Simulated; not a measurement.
# MgAs2C: how the settings move a single-point run

Aim: see which settings change the result for MgAs2C, by how much, and at what cost. The cell is built on a prototype (ordering on zincblende) and needn't be the phase found in nature.

Computed with an electronic-structure code (reference: DFT, PBE, plane waves, PAW, unless a step's input says otherwise).

**1. Starting point**

It takes space group P-4m2 (No. 115, tetragonal). Conventional cell: a = 3.051 Å, b = 3.051 Å, c = 7.832 Å, α = 90.00°, β = 90.00°, γ = 90.00°. Mg (site symmetry -4m2) is surrounded by 4 Mg at 3.05 Å and 4 As at 3.05 Å. As (site symmetry 2mm) has 2 C at 1.99 Å as nearest neighbours. C (site symmetry -4m2) has 4 As at 1.99 Å as nearest neighbours.

Coordinates:

```cif
data_structure
_symmetry_space_group_name_H-M 'P-4m2'
_symmetry_Int_Tables_number 115
_cell_length_a 3.0515
_cell_length_b 3.0515
_cell_length_c 7.8322
_cell_angle_alpha 90.000
_cell_angle_beta 90.000
_cell_angle_gamma 90.000
_cell_volume 72.93
loop_
_atom_site_label
_atom_site_type_symbol
_atom_site_symmetry_multiplicity
_atom_site_Wyckoff_symbol
_atom_site_fract_x
_atom_site_fract_y
_atom_site_fract_z
_atom_site_occupancy
Mg1 Mg 1 a 0.00000 0.00000 0.00000 1
As1 As 2 g 0.00000 0.50000 0.33775 1
C1 C 1 c 0.50000 0.50000 0.50000 1
```

**2. The reference run**

Input file input.yaml:

```yaml
crystal:
  lattice:
    - [3.0514594815, 0.0, 0.0]
    - [0.0, 3.0514594815, 0.0]
    - [0.0, 0.0, 7.8321633408]
  atoms:
    - { symbol: Mg, position: [0.0, 0.0, 0.0] }
    - { symbol: As, position: [0.0, 0.5, 0.337746664] }
    - { symbol: C, position: [0.5, 0.5, 0.5] }
    - { symbol: As, position: [0.5, 0.0, 0.662253336] }
kpoints:
  mp_grid: { grid: [6, 6, 2] }
hamiltonian:
  xc: pbe
scf:
  occupations: { method: fermi_dirac, width: 0.02 }
  n_extra_bands: 5
output:
  forces: true
  stress: true
  eigenvalues: true
```

Launch:

```sh
$ dft run input.yaml --threads 4 --pin off --max-ram 3686MiB --backend cpu --events-out ev --progress --plain --runs-dir out
```

Log (excerpt; [...] marks lines left out):

```text
Warning: RAYON_NUM_THREADS=4 ignored (pool sized by the plan → 4); use --threads N
scf.n_extra_bands = 5 over 22 filled bands (N_el = 44.0): the run solves 27 bands
[...]
Pseudopotentials: kind: paw
Pseudopotential: Mg, paw, valence charge 10, recommended cutoff 420 eV (normal), Mg.paw
Pseudopotential: As, paw, valence charge 15, recommended cutoff 420 eV (normal), As.paw
Pseudopotential: C, paw, valence charge 4, recommended cutoff 420 eV (normal), C.paw
Functional definition: PBE
[...]
Crystal: 4 atoms, lattice volume = 72.928 Å³
Basis set: ecut = 420 eV, 1419 PW (Γ), exchange–correlation on 48×48×108 points (8 copies of the dense FFT grid, shifted against one another)
Bands: 27, of which v1, the nominal top of the filled ones, is band 22 counted from 1 (21 counted from 0)
Symmetry: 8 space group operations
Space group: P-4m2 (ITA 115), of the structure as read, at distance tolerance 4.2e-5 Å
k-points: 20 of 72
[...]
SCF iter   1: F=—  HF=-11884.887678 eV  |F-HF|=—  |Δ(HF+E_count)|=         —  Δρ=5.94e-3  dr2=2.09e-1  ethr=1.77e-3  ⟨swp⟩=6.1  Hψ=2226  notcnv=0
[...]
SCF iter   7: F=-11884.852323 eV  HF=-11884.852323 eV  |F-HF|=6.76e-9  |Δ(HF+E_count)|=   5.46e-7  Δρ=7.92e-6  dr2=6.17e-8  ethr=2.27e-10  ⟨swp⟩=6.8  Hψ=2467  notcnv=0
[...]
SCF converged after 7 iterations
Free energy (F): -11884.852323 eV
[...]
E sigma→0 (E₀):  -11884.849728 eV
Entropy (-TS):   -0.005190 eV (-1.297 meV/atom)
Fermi energy:    9.464543 eV
[...]
--- Forces (eV/Å), atoms counted from 1 ---
  atom   1  Mg     0.00000000     0.00000000     0.00000000
  atom   2  As     0.00000000     0.00000000    -0.25833837
  atom   3  C     -0.00000000     0.00000000     0.00000000
  atom   4  As    -0.00000000     0.00000000     0.25833837
[...]
--- Stress (GPa, compression-positive) ---
        1.711284       0.000000      -0.000000
        0.000000       1.711284       0.000000
       -0.000000       0.000000       3.935434
  P = ⅓ Tr σ = 2.4527 GPa (24.527 kbar)
--- Band table (eV; the first three rows and the last of 20) ---
  k-point 0: bands = ["-66.9977", "-33.7734", "-33.7299", "-33.7299", "-27.1814", "-27.1794", "-27.1358", "-27.1358", "-27.1332", "-27.1310", "-27.0918", "-27.0915", "-27.0811", "-27.0811", "-7.6086", "-3.7422", "1.0792", "5.6172", "5.6459", "5.6459", "6.3641", "11.1842", "11.5782", [...]
[...]
```

It took 1.7 s on 4 threads of Arm Neoverse N1, shared host; peak memory 0.34 GiB.

**3. Variant: occupations.method cold, occupations.width 0.05**

Changes to input.yaml since step 2:

```diff
@@ -15,3 +15,3 @@
 scf:
-  occupations: { method: fermi_dirac, width: 0.02 }
+  occupations: { method: cold, width: 0.05 }
   n_extra_bands: 5
```

Launch:

```sh
$ dft run input.yaml --threads 4 --pin off --max-ram 3686MiB --backend cpu --events-out ev --progress --plain --runs-dir out
```

Log (excerpt; [...] marks lines left out):

```text
Warning: RAYON_NUM_THREADS=4 ignored (pool sized by the plan → 4); use --threads N
scf.n_extra_bands = 5 over 22 filled bands (N_el = 44.0): the run solves 27 bands
[...]
[... 5 set-up lines as earlier in the session ...]
[...]
Crystal: 4 atoms, lattice volume = 72.928 Å³
Basis set: ecut = 420 eV, 1419 PW (Γ), exchange–correlation on 48×48×108 points (8 copies of the dense FFT grid, shifted against one another)
Bands: 27, of which v1, the nominal top of the filled ones, is band 22 counted from 1 (21 counted from 0)
[... 2 set-up lines as earlier in the session ...]
[...]
Free energy (F): -11884.850456 eV
[...]
E sigma→0 (E₀):  -11884.849623 eV
Entropy (-TS):   -0.002500 eV (-0.625 meV/atom)
Fermi energy:    9.472929 eV
Step filling:    the computed levels leave a gap of 0.0300 eV = 0.6 smearing widths at the electron count; against every level under it full and every level over it empty, smearing changes F+E_penalty+E_count by -0.917 meV and its σ→0 estimate by -0.083 meV
[...]
--- Forces (eV/Å), atoms counted from 1 ---
  atom   1  Mg     0.00000000     0.00000000     0.00000000
  atom   2  As     0.00000000     0.00000000    -0.25968805
  atom   3  C      0.00000000     0.00000000     0.00000000
  atom   4  As    -0.00000000     0.00000000     0.25968805
[...]
--- Stress (GPa, compression-positive) ---
        1.669721       0.000000       0.000000
        0.000000       1.669721       0.000000
        0.000000       0.000000       3.977858
  P = ⅓ Tr σ = 2.4391 GPa (24.391 kbar)
--- Band table (eV; the first three rows and the last of 20) ---
[... band rows left out ...]
[...]
```

It took 1.8 s on 4 threads of Arm Neoverse N1, shared host; peak memory 0.34 GiB.

Changing the smearing leaves the energy as it was (0.0 meV/atom). Cost: 8 SCF cycles against 7.

**4. Changing settings: ecutwfc 350**

Changes to input.yaml since step 2:

```diff
@@ -21 +21,3 @@
   eigenvalues: true
+basis:
+  ecutwfc: 350
```

Launch:

```sh
$ dft run input.yaml --threads 4 --pin off --max-ram 3686MiB --backend cpu --events-out ev --progress --plain --runs-dir out
```

Log (excerpt; [...] marks lines left out):

```text
Warning: basis.ecutwfc = 350 eV is below the records' recommended 420 eV, and the density's cutoff is lower with it unless basis.ecutrho_ratio is high enough to keep the records' density cutoff: compare with a run at a higher cutoff
Warning: RAYON_NUM_THREADS=4 ignored (pool sized by the plan → 4); use --threads N
scf.n_extra_bands = 5 over 22 filled bands (N_el = 44.0): the run solves 27 bands
[...]
[... 5 set-up lines as earlier in the session ...]
[...]
Crystal: 4 atoms, lattice volume = 72.928 Å³
Basis set: ecut = 350 eV, 1099 PW (Γ), exchange–correlation on 40×40×96 points (8 copies of the dense FFT grid, shifted against one another)
Bands: 27, of which v1, the nominal top of the filled ones, is band 22 counted from 1 (21 counted from 0)
[... 2 set-up lines as earlier in the session ...]
k-points: 20 of 72
[...]
SCF iter   1: F=—  HF=-11884.848267 eV  |F-HF|=—  |Δ(HF+E_count)|=         —  Δρ=6.13e-3  dr2=2.13e-1  ethr=1.77e-3  ⟨swp⟩=6.0  Hψ=2213  notcnv=0
[...]
SCF iter   7: F=-11884.812710 eV  HF=-11884.812710 eV  |F-HF|=3.02e-8  |Δ(HF+E_count)|=   6.80e-7  Δρ=6.41e-6  dr2=2.46e-8  ethr=2.27e-10  ⟨swp⟩=8.0  Hψ=2513  notcnv=0
[...]
SCF converged after 7 iterations
Free energy (F): -11884.812710 eV
[...]
E sigma→0 (E₀):  -11884.810118 eV
Entropy (-TS):   -0.005185 eV (-1.296 meV/atom)
Fermi energy:    9.465433 eV
[...]
--- Forces (eV/Å), atoms counted from 1 ---
  atom   1  Mg     0.00000000     0.00000000     0.00000000
  atom   2  As     0.00000000     0.00000000    -0.25738904
  atom   3  C      0.00000000     0.00000000     0.00000000
  atom   4  As     0.00000000     0.00000000     0.25738904
[...]
--- Stress (GPa, compression-positive) ---
        1.689553       0.000000       0.000000
        0.000000       1.689553       0.000000
        0.000000       0.000000       3.921441
  P = ⅓ Tr σ = 2.4335 GPa (24.335 kbar)
--- Band table (eV; the first three rows and the last of 20) ---
[... band rows left out ...]
[...]
```

Run time: 1.3 s. Hardware: 4 threads of Arm Neoverse N1, shared host; peak memory 0.32 GiB.

Changing the cutoff moves the energy by +9.9 meV/atom. The lower cutoff gives the higher energy: the smaller basis describes the state less well. The log warns that the cutoff is under what these potentials recommend, so the shift is basis error.

**5. Changing settings: ecutwfc 500**

Changes to input.yaml since step 2:

```diff
@@ -21 +21,3 @@
   eigenvalues: true
+basis:
+  ecutwfc: 500
```

Launch:

```sh
$ dft run input.yaml --threads 4 --pin off --max-ram 3686MiB --backend cpu --events-out ev --progress --plain --runs-dir out
```

Log (excerpt; [...] marks lines left out):

```text
Warning: RAYON_NUM_THREADS=4 ignored (pool sized by the plan → 4); use --threads N
scf.n_extra_bands = 5 over 22 filled bands (N_el = 44.0): the run solves 27 bands
[...]
[... 5 set-up lines as earlier in the session ...]
[...]
Crystal: 4 atoms, lattice volume = 72.928 Å³
Basis set: ecut = 500 eV, 1869 PW (Γ), exchange–correlation on 48×48×120 points (8 copies of the dense FFT grid, shifted against one another)
Bands: 27, of which v1, the nominal top of the filled ones, is band 22 counted from 1 (21 counted from 0)
[... 2 set-up lines as earlier in the session ...]
k-points: 20 of 72
[...]
SCF iter   1: F=—  HF=-11884.891487 eV  |F-HF|=—  |Δ(HF+E_count)|=         —  Δρ=5.94e-3  dr2=2.08e-1  ethr=1.77e-3  ⟨swp⟩=6.2  Hψ=2233  notcnv=0
[...]
SCF iter   7: F=-11884.856183 eV  HF=-11884.856183 eV  |F-HF|=1.13e-8  |Δ(HF+E_count)|=   5.58e-7  Δρ=6.96e-6  dr2=5.42e-8  ethr=2.27e-10  ⟨swp⟩=6.2  Hψ=2527  notcnv=0
[...]
SCF converged after 7 iterations
Free energy (F): -11884.856183 eV
[...]
E sigma→0 (E₀):  -11884.853588 eV
Entropy (-TS):   -0.005190 eV (-1.298 meV/atom)
Fermi energy:    9.464352 eV
[...]
--- Forces (eV/Å), atoms counted from 1 ---
  atom   1  Mg    -0.00000000     0.00000000     0.00000000
  atom   2  As     0.00000000     0.00000000    -0.25817327
  atom   3  C      0.00000000     0.00000000     0.00000000
  atom   4  As    -0.00000000     0.00000000     0.25817327
[...]
--- Stress (GPa, compression-positive) ---
        1.707404       0.000000       0.000000
        0.000000       1.707404       0.000000
        0.000000       0.000000       3.933089
  P = ⅓ Tr σ = 2.4493 GPa (24.493 kbar)
--- Band table (eV; the first three rows and the last of 20) ---
[... band rows left out ...]
[...]
```

Run time: 1.9 s. Hardware: 4 threads of Arm Neoverse N1, shared host; peak memory 0.36 GiB.

Changing the cutoff moves the energy by -1.0 meV/atom. More plane waves (500 against 420 eV) lower the energy, so the reference carries about that much basis error.

**6. Changing settings: xc_grid 1**

Changes to input.yaml since step 2:

```diff
@@ -21 +21,3 @@
   eigenvalues: true
+basis:
+  xc_grid: 1
```

Launch:

```sh
$ dft run input.yaml --threads 4 --pin off --max-ram 3686MiB --backend cpu --events-out ev --progress --plain --runs-dir out
```

Log (excerpt; [...] marks lines left out):

```text
Warning: RAYON_NUM_THREADS=4 ignored (pool sized by the plan → 4); use --threads N
scf.n_extra_bands = 5 over 22 filled bands (N_el = 44.0): the run solves 27 bands
[...]
[... 5 set-up lines as earlier in the session ...]
[...]
Crystal: 4 atoms, lattice volume = 72.928 Å³
Basis set: ecut = 420 eV, 1419 PW (Γ)
Bands: 27, of which v1, the nominal top of the filled ones, is band 22 counted from 1 (21 counted from 0)
[... 2 set-up lines as earlier in the session ...]
k-points: 20 of 72
[...]
SCF iter   1: F=—  HF=-11884.887684 eV  |F-HF|=—  |Δ(HF+E_count)|=         —  Δρ=5.94e-3  dr2=2.09e-1  ethr=1.77e-3  ⟨swp⟩=6.1  Hψ=2226  notcnv=0
[...]
SCF iter   7: F=-11884.852327 eV  HF=-11884.852327 eV  |F-HF|=1.58e-8  |Δ(HF+E_count)|=   5.41e-7  Δρ=8.07e-6  dr2=7.13e-8  ethr=2.27e-10  ⟨swp⟩=6.8  Hψ=2462  notcnv=0
[...]
SCF converged after 7 iterations
Free energy (F): -11884.852327 eV
[...]
E sigma→0 (E₀):  -11884.849732 eV
Entropy (-TS):   -0.005190 eV (-1.297 meV/atom)
Fermi energy:    9.464549 eV
[...]
--- Forces (eV/Å), atoms counted from 1 ---
  atom   1  Mg     0.00000000     0.00000000     0.00000000
  atom   2  As     0.00000000     0.00000000    -0.25839488
  atom   3  C      0.00000000     0.00000000     0.00000000
  atom   4  As     0.00000000     0.00000000     0.25839488
[...]
--- Stress (GPa, compression-positive) ---
        1.711060       0.000000      -0.000000
        0.000000       1.711060       0.000000
       -0.000000       0.000000       3.935512
  P = ⅓ Tr σ = 2.4525 GPa (24.525 kbar)
--- Band table (eV; the first three rows and the last of 20) ---
[... band rows left out ...]
[...]
```

It took 1.7 s on 4 threads of Arm Neoverse N1, shared host; peak memory 0.33 GiB.

Changing the numerical grids leaves the energy as it was (0.0 meV/atom).

**7. Changed: occupations.method cold, occupations.width 0.5**

Changes to input.yaml since step 2:

```diff
@@ -15,3 +15,3 @@
 scf:
-  occupations: { method: fermi_dirac, width: 0.02 }
+  occupations: { method: cold, width: 0.5 }
   n_extra_bands: 5
```

Launch:

```sh
$ dft run input.yaml --threads 4 --pin off --max-ram 3686MiB --backend cpu --events-out ev --progress --plain --runs-dir out
```

Log (excerpt; [...] marks lines left out):

```text
Warning: RAYON_NUM_THREADS=4 ignored (pool sized by the plan → 4); use --threads N
scf.n_extra_bands = 5 over 22 filled bands (N_el = 44.0): the run solves 27 bands
[...]
[... 5 set-up lines as earlier in the session ...]
[...]
Crystal: 4 atoms, lattice volume = 72.928 Å³
Basis set: ecut = 420 eV, 1419 PW (Γ), exchange–correlation on 48×48×108 points (8 copies of the dense FFT grid, shifted against one another)
Bands: 27, of which v1, the nominal top of the filled ones, is band 22 counted from 1 (21 counted from 0)
[... 2 set-up lines as earlier in the session ...]
[...]
Free energy (F): -11884.872055 eV
[...]
E sigma→0 (E₀):  -11884.862798 eV
Entropy (-TS):   -0.027771 eV (-6.943 meV/atom)
Fermi energy:    9.413584 eV
Step filling:    the computed levels leave a gap of 0.0425 eV = 0.1 smearing widths at the electron count; against every level under it full and every level over it empty, smearing changes F+E_penalty+E_count by -21.692 meV and its σ→0 estimate by -12.435 meV
[...]
--- Forces (eV/Å), atoms counted from 1 ---
  atom   1  Mg    -0.00000000     0.00000000     0.00000000
  atom   2  As     0.00000000     0.00000000    -0.26026485
  atom   3  C      0.00000000     0.00000000     0.00000000
  atom   4  As     0.00000000     0.00000000     0.26026485
[...]
--- Stress (GPa, compression-positive) ---
        1.530514       0.000000       0.000000
        0.000000       1.530514       0.000000
        0.000000       0.000000       4.109645
  P = ⅓ Tr σ = 2.3902 GPa (23.902 kbar)
--- Band table (eV; the first three rows and the last of 20) ---
[... band rows left out ...]
[...]
```

Run time: 2.3 s. Hardware: 4 threads of Arm Neoverse N1, shared host; peak memory 0.35 GiB.

Changing the smearing moves the energy by -3.3 meV/atom (σ→0 values). Cost: 8 SCF cycles against 7.

**8. Variant: occupations.method gaussian, occupations.width 0.05**

Changes to input.yaml since step 2:

```diff
@@ -15,3 +15,3 @@
 scf:
-  occupations: { method: fermi_dirac, width: 0.02 }
+  occupations: { method: gaussian, width: 0.05 }
   n_extra_bands: 5
```

Launch:

```sh
$ dft run input.yaml --threads 4 --pin off --max-ram 3686MiB --backend cpu --events-out ev --progress --plain --runs-dir out
```

Log (excerpt; [...] marks lines left out):

```text
Warning: RAYON_NUM_THREADS=4 ignored (pool sized by the plan → 4); use --threads N
scf.n_extra_bands = 5 over 22 filled bands (N_el = 44.0): the run solves 27 bands
[...]
[... 5 set-up lines as earlier in the session ...]
[...]
Crystal: 4 atoms, lattice volume = 72.928 Å³
Basis set: ecut = 420 eV, 1419 PW (Γ), exchange–correlation on 48×48×108 points (8 copies of the dense FFT grid, shifted against one another)
Bands: 27, of which v1, the nominal top of the filled ones, is band 22 counted from 1 (21 counted from 0)
[... 2 set-up lines as earlier in the session ...]
k-points: 20 of 72
[...]
SCF iter   1: F=—  HF=-11884.888152 eV  |F-HF|=—  |Δ(HF+E_count)|=         —  Δρ=5.93e-3  dr2=2.08e-1  ethr=1.77e-3  ⟨swp⟩=6.0  Hψ=2248  notcnv=0
[...]
SCF iter   9: F=-11884.852225 eV  HF=-11884.852225 eV  |F-HF|=1.59e-8  |Δ(HF+E_count)|=   1.64e-8  Δρ=3.20e-6  dr2=2.00e-8  ethr=2.27e-10  ⟨swp⟩=7.0  Hψ=2073  notcnv=0
[...]
SCF converged after 9 iterations
Free energy (F): -11884.852225 eV
[...]
E sigma→0 (E₀):  -11884.849646 eV
Entropy (-TS):   -0.005159 eV (-1.290 meV/atom)
Fermi energy:    9.463491 eV
[...]
--- Forces (eV/Å), atoms counted from 1 ---
  atom   1  Mg    -0.00000000     0.00000000     0.00000000
  atom   2  As    -0.00000000     0.00000000    -0.25849323
  atom   3  C     -0.00000000     0.00000000     0.00000000
  atom   4  As     0.00000000     0.00000000     0.25849323
[...]
--- Stress (GPa, compression-positive) ---
        1.713315       0.000000      -0.000000
        0.000000       1.713315       0.000000
       -0.000000       0.000000       3.933272
  P = ⅓ Tr σ = 2.4533 GPa (24.533 kbar)
--- Band table (eV; the first three rows and the last of 20) ---
[... band rows left out ...]
[...]
```

Run time: 1.9 s. Hardware: 4 threads of Arm Neoverse N1, shared host; peak memory 0.34 GiB.

Changing the smearing leaves the energy as it was (0.0 meV/atom). Cost: 9 SCF cycles against 7.

**9. Comparison**

| run | ending | energy change | pressure (GPa) | gap (eV) | force (eV/Å) | cycles | time |
| --- | --- | --- | --- | --- | --- | --- | --- |
| reference | converged | 0 | 2.5 | 0.00 | 0.26 | 7 | 1.7 s |
| 1: occupations.method cold, occupations.width 0.05 | converged | 0.0 meV/atom (σ→0) | 2.4 | 0.00 | 0.26 | 8 | 1.8 s |
| 2: ecutwfc 350 | converged | +9.9 meV/atom | 2.4 | 0.00 | 0.26 | 7 | 1.3 s |
| 3: ecutwfc 500 | converged | -1.0 meV/atom | 2.4 | 0.00 | 0.26 | 7 | 1.9 s |
| 4: xc_grid 1 | converged | 0.0 meV/atom | 2.5 | 0.00 | 0.26 | 7 | 1.7 s |
| 5: occupations.method cold, occupations.width 0.5 | converged | -3.3 meV/atom (σ→0) | 2.4 | 0.00 | 0.26 | 8 | 2.3 s |
| 6: occupations.method gaussian, occupations.width 0.05 | converged | 0.0 meV/atom (σ→0) | 2.5 | 0.00 | 0.26 | 9 | 1.9 s |

Residual by cycle in the longest SCF loop of each run; runs are numbered as in the table. The quantity is the density residual dr2, in eV.

| cycle | reference | run 1 | run 2 | run 3 | run 4 | run 5 | run 6 |
| --- | --- | --- | --- | --- | --- | --- | --- |
| 1 | 0.209 | 0.191 | 0.213 | 0.208 | 0.209 | 0.228 | 0.208 |
| 2 | 0.00729 | 0.0119 | 0.00719 | 0.00724 | 0.00729 | 0.112 | 0.118 |
| 3 | 8.9e-4 | 0.00313 | 9.1e-4 | 8.9e-4 | 8.9e-4 | 0.00309 | 0.00189 |
| 4 | 3.9e-4 | 7.6e-4 | 3.8e-4 | 3.9e-4 | 3.9e-4 | 6.0e-4 | 7.8e-4 |
| 5 | 3.1e-5 | 5.0e-5 | 2.4e-5 | 2.9e-5 | 3.1e-5 | 3.5e-5 | 1.1e-4 |
| 6 | 1.4e-6 | 2.2e-6 | 1.1e-6 | 1.3e-6 | 1.4e-6 | 6.3e-6 | 1.5e-5 |
| 7 | 6.2e-8 | 8.6e-7 | 2.5e-8 | 5.4e-8 | 7.1e-8 | 8.6e-7 | 3.2e-6 |
| 8 | - | 2.7e-8 | - | - | - | 7.1e-8 | 1.4e-7 |
| 9 | - | - | - | - | - | - | 2.0e-8 |

What this shows: Run 2 ran under the cutoff that the potentials recommend, as the log warns, so basis error is mixed into its values.
